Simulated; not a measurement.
# Ca2SiN2: a trial structure relaxed, part 3 of 4

The task: take a trial cell of Ca2SiN2 to zero force and stress.

DFT PBE, scalar-relativistic, plane waves, PAW. The steps go on from the part before.

### Step 5. Spin check on a coarse mesh

input.yaml reads:

```yaml
crystal:
  lattice:
    - [1.5452415702, 0.8921456365, 8.5429930021]
    - [-1.5452415702, 0.8921456365, 8.5429930021]
    - [0.0, -1.7842912731, 8.5429930021]
  atoms:
    - { symbol: Ca, position: [0.7696429548, 0.7696429548, 0.7696429548] }
    - { symbol: Ca, position: [0.2303570452, 0.2303570452, 0.2303570452] }
    - { symbol: Si, position: [0.0, 0.0, 0.0] }
    - { symbol: "N", position: [0.3721313495, 0.3721313495, 0.3721313495], spin: 1.0 }
    - { symbol: "N", position: [0.6278686505, 0.6278686505, 0.6278686505], spin: 1.0 }
basis:
  ecutwfc: 420
kpoints:
  mp_grid: { grid: [6, 6, 6] }
hamiltonian:
  xc: pbe
scf:
  occupations: { method: gaussian, width: 0.1 }
  lower_state_search: "off"
output:
  forces: true
  stress: true
  eigenvalues: true
  populations: true
magnetization:
  spin_polarized: true
```

Run with:

```bash
dft run input.yaml --threads 1 --pin off --max-ram 2560MiB --backend cpu --events-out ev --progress --plain --runs-dir out
```

Standard output, shortened:

```text
[...]
SCF converged after 17 iterations
Magnetization: 0.0000 μB (17.0000 up, 17.0000 down)
Absolute magnetization: 0.0000 μB (∫|ρ↑−ρ↓|, with the PAW one-centre terms)
Spin contamination: 0.0000 ħ² per cell (⟨S²⟩ above its minimum at these occupations)
[...]
        0.000000       0.004708      -0.000000
        0.000000      -0.000000       0.030721
  P = ⅓ Tr σ = 0.0134 GPa (0.134 kbar)
--- Band table (eV; the first three rows and the last of 64) ---
[... band rows left out ...]
[...]
--- Löwdin populations: 5 sites ---
  site symbol       q [e]    m [muB]
     0     Ca      8.8653     0.0000
     1     Ca      8.8653     0.0000
     2     Si      2.9739    -0.0000
     3      N      6.1343    -0.0000
     4      N      6.1343    -0.0000
  spilling = 0.030208 (of n_electrons = 34.000000)
```

Wall time 25 s (1 thread of Intel Xeon at 2.50GHz (Skylake/Cascade Lake), shared host); peak memory 0.41 GiB.

By site:

| atom | Löwdin electrons |
| --- | --- |
| Ca1 | 8.87 |
| Ca2 | 8.87 |
| Si3 | 2.97 |
| N4 | 6.13 |
| N5 | 6.13 |

The Löwdin counts miss 1.03 of the 34 electrons, which the atomic orbitals do not span, so they are no charges.

The same cell is solved with trial moments on N. The largest site moment that stays is 0.00 μB and the cell's total 0.00 μB. The workflow keeps spin only above 0.25 μB on a site, so the next run goes without spin.

### Step 6. Relaxation on the finer mesh

The end of the coarse run is made exact in the group found at a tolerance of 0.06 Å and reduced to its primitive cell.

input.yaml reads:

```yaml
crystal:
  lattice:
    - [1.5452415702, 0.8921456365, 8.5429930021]
    - [-1.5452415702, 0.8921456365, 8.5429930021]
    - [0.0, -1.7842912731, 8.5429930021]
  atoms:
    - { symbol: Ca, position: [0.7696429548, 0.7696429548, 0.7696429548] }
    - { symbol: Ca, position: [0.2303570452, 0.2303570452, 0.2303570452] }
    - { symbol: Si, position: [0.0, 0.0, 0.0] }
    - { symbol: "N", position: [0.3721313495, 0.3721313495, 0.3721313495] }
    - { symbol: "N", position: [0.6278686505, 0.6278686505, 0.6278686505] }
basis:
  ecutwfc: 420
kpoints:
  mp_grid: { grid: [12, 12, 12] }
hamiltonian:
  xc: pbe
scf:
  occupations: { method: gaussian, width: 0.1 }
output:
  forces: true
  stress: true
  eigenvalues: true
relax:
  adjacent_minimum: "off"
  f_tol: 0.01
  max_steps: 80
  cell: { stress_tol: 0.05 }
```

Run with:

```bash
dft run input.yaml --threads 1 --pin off --max-ram 2560MiB --backend cpu --events-out ev --progress --plain --runs-dir out
```

Standard output:

```text
Warning: RAYON_NUM_THREADS=1 ignored (pool sized by the plan → 1); use --threads N
basis.fft_grid_basis auto: the FFT boxes are laid along the combinations [[1, 0, -1], [0, 1, -1], [0, 0, 1]] of the cell's own vectors, 3.090, 3.090 and 8.727 Å long. The dense box has 24×24×60 points. Along the cell's own vectors, as sized, it would have 60×60×60, 6.25 times as many. Of the 12 symmetry operations that the crystal satisfies within crystal.symmetry.tolerance (time reversal apart; of a slab, those that keep its plane) the dense box along the cell's own vectors carries 12, and the one as laid loses 8 of those. basis.fft_grid_basis: typed keeps the cell's own vectors: state it where this run's energies or levels are differenced outside the engine with another run's, or held beside a run that keeps those vectors.
Engine: dft, x86_64-unknown-linux-gnu
Pseudopotentials: kind: paw
Pseudopotential: Ca, paw, valence charge 10, recommended cutoff 420 eV (normal), Ca.paw
Pseudopotential: Si, paw, valence charge 4, recommended cutoff 420 eV (normal), Si.paw
Pseudopotential: N, paw, valence charge 5, recommended cutoff 420 eV (normal), N.paw
Functional definition: PBE
  parameter kappa = 0.804
  parameter beta = 0.06672455060314922
  exchange = pbe_x(kappa = kappa, mu = beta*pi^2/3)
  correlation = pbe_c(beta = beta)
Crystal: 5 atoms, lattice volume = 70.663 Å³
Basis set: ecut = 420 eV, 1385 PW (Γ), FFT grids on a1−a3, a2−a3, a3, exchange–correlation on 48×48×120 points (8 copies of the dense FFT grid, shifted against one another)
Bands: 22, of which v1, the nominal top of the filled ones, is band 17 counted from 1 (16 counted from 0)
Symmetry: 12 space group operations
Space group: R-3m (ITA 166), of the structure as read, at distance tolerance 4.1e-5 Å
k-points: 189 of 1728
Non-local potential: Ca, projectors of the file, l = 0: 3, l = 1: 2, l = 2: 2
Non-local potential: Si, projectors of the file, l = 0: 2, l = 1: 2, l = 2: 2
Non-local potential: N, projectors of the file, l = 0: 2, l = 1: 2, l = 2: 1
PAW form: soft (Blöchl's): semilocal exchange-correlation on the pseudo side does not see the compensation charge
PAW one-centre angular grid: Ca, 110 points (default); XC on 64 Gauss nodes
PAW one-centre angular grid: Si, 110 points (default); XC on 64 Gauss nodes
PAW one-centre angular grid: N, 110 points (default); XC on 64 Gauss nodes
Initial density: superposition of atomic densities (neutral atoms: chi_scale 0, normalization atom), corrected by the library's trained network
Initial wavefunctions: pseudopotential atomic-orbital guess
Functional: x = pbe(κ = 0.804, μ = 0.2195149727645171), c = pbe(β = 0.06672455060314922)
SCF iter   1: F=—  HF=-5039.402427 eV  |F-HF|=—  |Δ(HF+E_count)|=         —  Δρ=1.06e-2  dr2=3.49e-1  ethr=1.77e-3  ⟨swp⟩=8.5  Hψ=24300  notcnv=0
preconditioner: auto → Kerker (q_TF=auto, 2.415 Å⁻¹)  [metal: Δε(μ)=0.008 eV  Ē_g=14.881 eV  σ=0.100 eV  W_gap=0.05  n_scr=18 (ndim 8)  ℏωp=24.2 eV  f_vac=0.000  D(μ)=1.71/eV (n_scr^D=4)]
SCF iter   2: F=—  HF=-5039.367846 eV  |F-HF|=—  |Δ(HF+E_count)|=   3.46e-2  Δρ=5.04e-3  dr2=1.64e-1  ethr=1.03e-3  ⟨swp⟩=1.5  Hψ=5847  notcnv=0  defer=34
SCF iter   3: F=—  HF=-5039.345838 eV  |F-HF|=—  |Δ(HF+E_count)|=   2.20e-2  Δρ=2.37e-3  dr2=4.43e-2  ethr=4.84e-4  ⟨swp⟩=2.0  Hψ=4354  notcnv=0  defer=43
SCF iter   4: F=—  HF=-5039.337982 eV  |F-HF|=—  |Δ(HF+E_count)|=   7.86e-3  Δρ=1.26e-3  dr2=2.34e-3  ethr=1.30e-4  ⟨swp⟩=1.5  Hψ=5602  notcnv=0  defer=59
SCF iter   5: F=—  HF=-5039.337728 eV  |F-HF|=—  |Δ(HF+E_count)|=   2.54e-4  Δρ=4.11e-4  dr2=2.24e-4  ethr=6.88e-6  ⟨swp⟩=2.4  Hψ=6004  notcnv=0  defer=55
SCF iter   6: F=—  HF=-5039.337733 eV  |F-HF|=—  |Δ(HF+E_count)|=   4.25e-6  Δρ=1.42e-4  dr2=1.58e-5  ethr=6.59e-7  ⟨swp⟩=2.1  Hψ=5435  notcnv=0  defer=55
SCF iter   7: F=—  HF=-5039.337783 eV  |F-HF|=—  |Δ(HF+E_count)|=   5.08e-5  Δρ=2.81e-5  dr2=9.82e-7  ethr=4.64e-8  ⟨swp⟩=2.2  Hψ=6962  notcnv=0  defer=57
SCF iter   8: F=-5039.337783 eV  HF=-5039.337783 eV  |F-HF|=3.53e-8  |Δ(HF+E_count)|=   1.75e-7  Δρ=8.66e-6  dr2=6.55e-8  ethr=2.94e-10  ⟨swp⟩=5.7  Hψ=22618  notcnv=0
SCF 1 converged in 8 iterations: F = -5039.337783 eV  dr2 = 6.55e-8
relax step   1: F+E_penalty+E_count = -5039.33778315 eV  Δ(F+E_penalty+E_count) = +0.000e0 eV  max|allowed force component| = 3.580e-2 eV/Å  Δτ_max = 0.0000 Å  P = +0.007 GPa  Ω = 70.663 Å³  (8 SCF iters, dr2 threshold 1.00e-7 eV, accepted)
Crystal: 5 atoms, lattice volume = 72.042 Å³
Basis set: ecut = 420 eV, 1397 PW (Γ), FFT grids on a1−a3, a2−a3, a3, exchange–correlation on 48×48×120 points (8 copies of the dense FFT grid, shifted against one another)
Initial density: handed on by an earlier stage of this run
Initial wavefunctions: those handed on with the density
iter 1 solved again at ethr=8.51e-4 eV; its pass at ethr=3.10e-3 eV (dr2=2.89e-1 eV) is discarded
SCF iter   1: F=—  HF=-5039.370126 eV  |F-HF|=—  |Δ(HF+E_count)|=         —  Δρ=8.28e-3  dr2=2.69e-1  ethr=8.51e-4  ⟨swp⟩=1.0  Hψ=26797  notcnv=0
preconditioner: auto → Kerker (q_TF=auto, 2.407 Å⁻¹)  [metal: Δε(μ)=0.002 eV  Ē_g=15.172 eV  σ=0.100 eV  W_gap=0.01  n_scr=18 (ndim 8)  ℏωp=24.0 eV  f_vac=0.000  D(μ)=1.90/eV (n_scr^D=6)]
SCF iter   2: F=—  HF=-5039.347504 eV  |F-HF|=—  |Δ(HF+E_count)|=   2.26e-2  Δρ=4.75e-3  dr2=1.43e-1  ethr=7.90e-4  ⟨swp⟩=1.0  Hψ=4158  notcnv=0
SCF iter   3: F=—  HF=-5039.323417 eV  |F-HF|=—  |Δ(HF+E_count)|=   2.41e-2  Δρ=2.66e-3  dr2=3.38e-2  ethr=4.21e-4  ⟨swp⟩=1.9  Hψ=5097  notcnv=0  defer=4
SCF iter   4: F=—  HF=-5039.317285 eV  |F-HF|=—  |Δ(HF+E_count)|=   6.13e-3  Δρ=1.58e-3  dr2=3.83e-3  ethr=9.93e-5  ⟨swp⟩=1.7  Hψ=5600  notcnv=0  defer=4
SCF iter   5: F=—  HF=-5039.316704 eV  |F-HF|=—  |Δ(HF+E_count)|=   5.80e-4  Δρ=6.35e-4  dr2=4.54e-4  ethr=1.13e-5  ⟨swp⟩=2.0  Hψ=5674  notcnv=0  defer=8
SCF iter   6: F=—  HF=-5039.316653 eV  |F-HF|=—  |Δ(HF+E_count)|=   5.16e-5  Δρ=1.63e-4  dr2=2.58e-5  ethr=1.34e-6  ⟨swp⟩=2.2  Hψ=6561  notcnv=0  defer=8
SCF iter   7: F=—  HF=-5039.316669 eV  |F-HF|=—  |Δ(HF+E_count)|=   1.58e-5  Δρ=3.65e-5  dr2=1.17e-6  ethr=7.58e-8  ⟨swp⟩=2.8  Hψ=6759  notcnv=0  defer=8
SCF iter   8: F=-5039.316669 eV  HF=-5039.316669 eV  |F-HF|=1.86e-10  |Δ(HF+E_count)|=   9.76e-8  Δρ=7.18e-6  dr2=3.91e-8  ethr=1.04e-9  ⟨swp⟩=6.8  Hψ=19647  notcnv=0
SCF 2 converged in 8 iterations: F = -5039.316669 eV  dr2 = 3.91e-8
relax step   2: F+E_penalty+E_count = -5039.31666867 eV  Δ(F+E_penalty+E_count) = +2.111e-2 eV  max|allowed force component| = 2.805e-1 eV/Å  Δτ_max = 0.0585 Å  P = -0.589 GPa  Ω = 72.042 Å³  energy of the carried Pulay correction = -2.223e-3 eV  (8 SCF iters, dr2 threshold 3.55e-7 eV, rejected (line search))
Crystal: 5 atoms, lattice volume = 70.807 Å³
iter 1 solved again at ethr=5.74e-4 eV; its pass at ethr=3.10e-3 eV (dr2=1.95e-1 eV) is discarded
SCF iter   1: F=—  HF=-5039.378332 eV  |F-HF|=—  |Δ(HF+E_count)|=         —  Δρ=7.57e-3  dr2=2.15e-1  ethr=5.74e-4  ⟨swp⟩=1.0  Hψ=25910  notcnv=0
eigensolver tolerance schedule calibrated: the retry pair's looser diagonalisation under-reported the residual by θ = 0.09 (0.12/decade); ethr = c·dr2/N_el runs at the constant in force after the calibration composes with the one it found (an armed cap, an earlier calibration), c = 6.4e-2
preconditioner: auto → Kerker (q_TF=auto, 2.414 Å⁻¹)  [metal: Δε(μ)=0.005 eV  Ē_g=14.921 eV  σ=0.100 eV  W_gap=0.03  n_scr=18 (ndim 8)  ℏωp=24.2 eV  f_vac=0.000  D(μ)=1.71/eV (n_scr^D=4)]
SCF iter   2: F=—  HF=-5039.360142 eV  |F-HF|=—  |Δ(HF+E_count)|=   1.82e-2  Δρ=4.22e-3  dr2=1.08e-1  ethr=4.07e-4  ⟨swp⟩=1.0  Hψ=4158  notcnv=0
SCF iter   3: F=—  HF=-5039.342915 eV  |F-HF|=—  |Δ(HF+E_count)|=   1.72e-2  Δρ=2.58e-3  dr2=2.71e-2  ethr=2.04e-4  ⟨swp⟩=2.8  Hψ=6530  notcnv=0
SCF iter   4: F=—  HF=-5039.338408 eV  |F-HF|=—  |Δ(HF+E_count)|=   4.51e-3  Δρ=1.27e-3  dr2=2.70e-3  ethr=5.13e-5  ⟨swp⟩=1.9  Hψ=5886  notcnv=0
SCF iter   5: F=—  HF=-5039.338058 eV  |F-HF|=—  |Δ(HF+E_count)|=   3.50e-4  Δρ=3.99e-4  dr2=2.16e-4  ethr=5.12e-6  ⟨swp⟩=2.0  Hψ=5342  notcnv=0
SCF iter   6: F=—  HF=-5039.338049 eV  |F-HF|=—  |Δ(HF+E_count)|=   9.59e-6  Δρ=1.16e-4  dr2=1.22e-5  ethr=4.10e-7  ⟨swp⟩=2.3  Hψ=6663  notcnv=0
SCF iter   7: F=—  HF=-5039.338101 eV  |F-HF|=—  |Δ(HF+E_count)|=   5.18e-5  Δρ=2.66e-5  dr2=5.67e-7  ethr=2.32e-8  ⟨swp⟩=2.2  Hψ=7022  notcnv=0
SCF iter   8: F=—  HF=-5039.338101 eV  |F-HF|=—  |Δ(HF+E_count)|=   1.56e-7  Δρ=4.52e-6  dr2=1.23e-8  ethr=1.07e-9  ⟨swp⟩=2.7  Hψ=7081  notcnv=0
SCF iter   9: F=—  HF=-5039.338101 eV  |F-HF|=—  |Δ(HF+E_count)|=   7.60e-9  Δρ=8.98e-7  dr2=5.43e-10  ethr=2.33e-11  ⟨swp⟩=2.0  Hψ=6553  notcnv=0
SCF iter  10: F=-5039.338101 eV  HF=-5039.338101 eV  |F-HF|=1.82e-12  |Δ(HF+E_count)|=  1.06e-10  Δρ=2.30e-7  dr2=4.46e-11  ethr=1.00e-12  ⟨swp⟩=6.4  Hψ=17113  notcnv=0
SCF 3 converged in 10 iterations: F = -5039.338101 eV  dr2 = 4.46e-11
relax step   3: F+E_penalty+E_count = -5039.33810073 eV  Δ(F+E_penalty+E_count) = -3.176e-4 eV  max|allowed force component| = 1.775e-2 eV/Å  Δτ_max = 0.0077 Å  P = -0.071 GPa  Ω = 70.807 Å³  energy of the carried Pulay correction = -2.344e-4 eV  (10 SCF iters, accepted)
[... 9 lines left out ...]
relax step   4: F+E_penalty+E_count = -5039.33816305 eV  Δ(F+E_penalty+E_count) = -6.232e-5 eV  max|allowed force component| = 6.074e-3 eV/Å  Δτ_max = 0.0010 Å  P = -0.013 GPa  Ω = 70.786 Å³  energy of the carried Pulay correction = -2.002e-4 eV  (5 SCF iters, dr2 threshold 8.39e-8 eV, accepted)
[... 11 lines left out ...]
relax step   5: F+E_penalty+E_count = -5039.33838833 eV  Δ(F+E_penalty+E_count) = -2.253e-4 eV  max|allowed force component| = 5.968e-3 eV/Å  Δτ_max = 0.0000 Å  P = -0.008 GPa  Ω = 70.786 Å³  stress off target by 6.60e-2 GPa  SCF on the basis re-selected at this cell (its energy is not comparable with the rows above)  (6 SCF iters)
[... 11 lines left out ...]
relax step   6: F+E_penalty+E_count = -5039.33843211 eV  Δ(F+E_penalty+E_count) = -4.378e-5 eV  max|allowed force component| = 1.722e-4 eV/Å  Δτ_max = 0.0006 Å  P = -0.000 GPa  Ω = 70.766 Å³  energy of the carried Pulay correction = +3.124e-5 eV  (6 SCF iters, dr2 threshold 1.09e-8 eV, accepted)
iter 1 solved again at ethr=5.87e-6 eV; its pass at ethr=3.10e-3 eV (dr2=2.00e-3 eV) is discarded
SCF iter   1: F=—  HF=-5039.338348 eV  |F-HF|=—  |Δ(HF+E_count)|=         —  Δρ=6.98e-6  dr2=1.70e-8  ethr=5.87e-6  ⟨swp⟩=2.2  Hψ=31839  notcnv=0
eigensolver tolerance schedule: the retry pair's looser diagonalisation over-reported the residual by 117209.68 of it (diagonalisation noise at an unbounded share of the residual, at the tolerance the schedule requests for it); recorded, not acted on — ethr = c·dr2/N_el stays at c = 1.0e-1
preconditioner: auto → Kerker (q_TF=auto, 2.415 Å⁻¹)  [metal: Δε(μ)=0.011 eV  Ē_g=15.050 eV  σ=0.100 eV  W_gap=0.06  n_scr=18 (ndim 8)  ℏωp=24.2 eV  f_vac=0.000  D(μ)=1.82/eV (n_scr^D=4)]
SCF iter   2: F=—  HF=-5039.338402 eV  |F-HF|=—  |Δ(HF+E_count)|=   5.49e-5  Δρ=3.33e-6  dr2=5.47e-9  ethr=5.01e-11  ⟨swp⟩=3.5  Hψ=10205  notcnv=0
SCF iter   3: F=—  HF=-5039.338402 eV  |F-HF|=—  |Δ(HF+E_count)|=  6.33e-10  Δρ=2.26e-6  dr2=2.93e-9  ethr=1.61e-11  ⟨swp⟩=1.0  Hψ=4158  notcnv=0
SCF iter   4: F=—  HF=-5039.338402 eV  |F-HF|=—  |Δ(HF+E_count)|=  4.86e-10  Δρ=4.89e-7  dr2=1.67e-10  ethr=8.61e-12  ⟨swp⟩=2.2  Hψ=7353  notcnv=0
SCF iter   5: F=—  HF=-5039.338402 eV  |F-HF|=—  |Δ(HF+E_count)|=  2.36e-11  Δρ=6.05e-7  dr2=9.68e-11  ethr=1.00e-12  ⟨swp⟩=4.9  Hψ=16915  notcnv=0
SCF iter   6: F=-5039.338402 eV  HF=-5039.338402 eV  |F-HF|=9.09e-12  |Δ(HF+E_count)|=  2.36e-11  Δρ=2.34e-7  dr2=1.77e-11  ethr=1.00e-12  ⟨swp⟩=2.9  Hψ=12585  notcnv=0
SCF 7 converged in 6 iterations: F = -5039.338402 eV  dr2 = 1.77e-11
relax step   7: F+E_penalty+E_count = -5039.33840246 eV  Δ(F+E_penalty+E_count) = +2.965e-5 eV  max|allowed force component| = 1.724e-4 eV/Å  Δτ_max = 0.0000 Å  P = -0.001 GPa  Ω = 70.766 Å³  stress off target by 1.46e-3 GPa  SCF on the basis re-selected at this cell (its energy is not comparable with the rows above)  (6 SCF iters)
basis re-selected at this cell: Δ(F+E_penalty+E_count) = +2.965e-5 eV, ΔP = -0.000 GPa vs the last step (what re-selecting the basis moved, of the pressure what is left beyond the Pulay correction that the steps carried, after the strain that the cell walked since its last selection, with what the two solves' SCF thresholds leave and, on support functions, any second-order correction that the steps lacked; it is no measure of the basis error at this ecutwfc). This SCF's stress stands 1.46e-3 GPa from its target on what of the cell is left free (relax.cell.stress_tol is 5.00e-2 GPa) and its largest allowed force component is 1.72e-4 eV/Å (relax.f_tol is 1.00e-2 eV/Å): within both
SCF converged after 6 iterations
Free energy (F): -5039.338402 eV
Harris-Foulkes:  -5039.338402 eV  (|F-HF|=9.09e-12)
Internal energy: -5039.329296 eV  (E = F + TS)
E sigma→0 (E₀):  -5039.333849 eV
Entropy (-TS):   -0.009107 eV (-1.821 meV/atom)
Fermi energy:    11.486109 eV
--- Per-component energies (eV) ---
  E_band       = -175.124516
  E_kinetic    = 868.768213
  E_local      = -1810.135234  (includes V_loc(G=0)·N_el)
  E_nonlocal   = 240.828206
  E_hartree    = 621.283610
  E_xc         = -454.037179
  E_vxc        = -547.948349  (∫ρ·V_xc dr)
  E_paw        = -2483.374319  (= ΣΔE_a)
  E_vpaw       = -169.204715  (= ΣTr[D̂ρ^β])
  E_aug_tail   = 0.000180  (compensation charges beyond the density's cutoff)
  E_ewald      = -2022.662773
  E_smearing   = -0.009107  (= −TS)
  E_closure    = 0.000000  (closes the sum)
  Σ components = -5039.338402   (vs F -5039.338402, Δ=0.00e0)
--- Forces (eV/Å), atoms counted from 1 ---
  atom   1  Ca    -0.00000000    -0.00000000     0.00010595
  atom   2  Ca     0.00000000     0.00000000    -0.00010595
  atom   3  Si     0.00000000     0.00000000     0.00000000
  atom   4  N      0.00000000    -0.00000000     0.00017239
  atom   5  N     -0.00000000     0.00000000    -0.00017239
  max |Σ_I F_I| component: 2.47e-32 eV/Å
--- Stress (GPa, compression-positive) ---
       -0.001457       0.000000      -0.000000
        0.000000      -0.001457      -0.000000
       -0.000000      -0.000000       0.000560
  P = ⅓ Tr σ = -0.0008 GPa (-0.008 kbar)
--- Band table (eV; the first three rows and the last of 189) ---
  k-point 0: bands = ["-29.9933", "-29.9799", "-11.2295", "-11.0249", "-10.6058", "-10.6058", "-10.5989", "-10.5989", "-6.8635", "-3.6554", "4.4949", "7.8654", "7.8654", "7.9718", "8.3786", "8.3786", "8.6099", "11.8081", "12.3201", "13.2673", "13.6521", "14.4827"]
  k-point 1: bands = ["-29.9815", "-29.9685", "-11.2051", "-11.0124", "-10.6791", "-10.6756", "-10.6217", "-10.6140", "-6.7658", "-3.6117", "4.5519", "7.0988", "7.5938", "7.8596", "8.1964", "8.5008", "8.9512", "11.8016", "12.4806", "13.4909", "13.8058", "14.2537"]
  k-point 2: bands = ["-29.9491", "-29.9373", "-11.1410", "-11.0003", "-10.8803", "-10.8479", "-10.6646", "-10.6551", "-6.4803", "-3.4992", "4.5743", "5.8425", "7.1163", "7.1776", "8.3720", "8.5796", "9.2633", "11.7390", "12.7584", "13.5751", "13.8171", "14.0103"]
  k-point 188: bands = ["-29.9931", "-29.9800", "-11.1628", "-11.0974", "-10.6057", "-10.6057", "-10.5990", "-10.5990", "-6.8453", "-3.6762", "4.6131", "7.2390", "7.8676", "7.8676", "8.3768", "8.3768", "9.8541", "10.8183", "12.4722", "13.1953", "14.0438", "14.3644"]
--- Relaxed structure (5 steps of the walk, 4 accepted, 2 SCFs on fresh bases) ---
  F+E_penalty+E_count = -5039.33840246 eV   max|allowed force component| = 1.724e-4 eV/Å   (the final SCF, on the basis selected at the relaxed cell)
  cell:  # Å, volume = 70.7662 Å³
    - [1.5438173522690815, 0.8913233638954479, 8.571229322993364]
    - [-1.5438173522690815, 0.8913233638954479, 8.571229322993364]
    - [-3.386125043867706e-33, -1.7826467278410605, 8.571229322988145]
  atoms:
    - { symbol: Ca, position: [0.769359801435749, 0.769359801435749, 0.7693598014357491] }
    - { symbol: Ca, position: [0.230640198564251, 0.230640198564251, 0.23064019856425103] }
    - { symbol: Si, position: [-5.076451179219439e-21, -5.076451179219331e-21, -5.076451179165551e-21] }
    - { symbol: N, position: [0.3720129757300767, 0.3720129757300767, 0.37201297573007663] }
    - { symbol: N, position: [0.6279870242699234, 0.6279870242699234, 0.6279870242699233] }
```

Run time: 4.6 min. Hardware: 1 thread of Intel Xeon at 2.50GHz (Skylake/Cascade Lake), shared host; peak memory 0.55 GiB.

The steps of the relaxation:

| step | energy from step 1 (eV/cell) | largest force component (eV/Å) | pressure (GPa) | volume (Å³) |
| --- | --- | --- | --- | --- |
| 1 | 0.0000 | 0.0358 | 0.01 | 70.66 |
| 2 | 0.0211 | 0.2805 | -0.59 | 72.04 |
| 3 | -0.0003 | 0.0178 | -0.07 | 70.81 |
| 4 | -0.0004 | 0.0061 | -0.01 | 70.79 |
| 5 | -0.0006 | 0.0060 | -0.01 | 70.79 |
| 6 | -0.0006 | 0.0002 | 0.00 | 70.77 |
| 7 | -0.0006 | 0.0002 | 0.00 | 70.77 |

Step 1 is the start. Steps 5, 7 each repeat the geometry before them on a plane-wave basis chosen anew, so the energy can jump there without any move. Step 2 was tried and not accepted.

Lengths and angles in the start's conventional setting:

|  | before | after | change |
| --- | --- | --- | --- |
| a (Å) | 3.090 | 3.088 | -0.1 % |
| b (Å) | 3.090 | 3.088 | -0.1 % |
| c (Å) | 25.629 | 25.714 | +0.3 % |
| volume (Å³/atom) | 14.13 | 14.15 | +0.1 % |
| shortest distance (Å) | 2.043 | 2.041 | -0.1 % |
| space group (0.01 Å) | R-3m | R-3m | same |

The run keeps the 12 symmetry operations of the start, so it could not have lowered the symmetry.

(Part 3 of 4 ends here.)
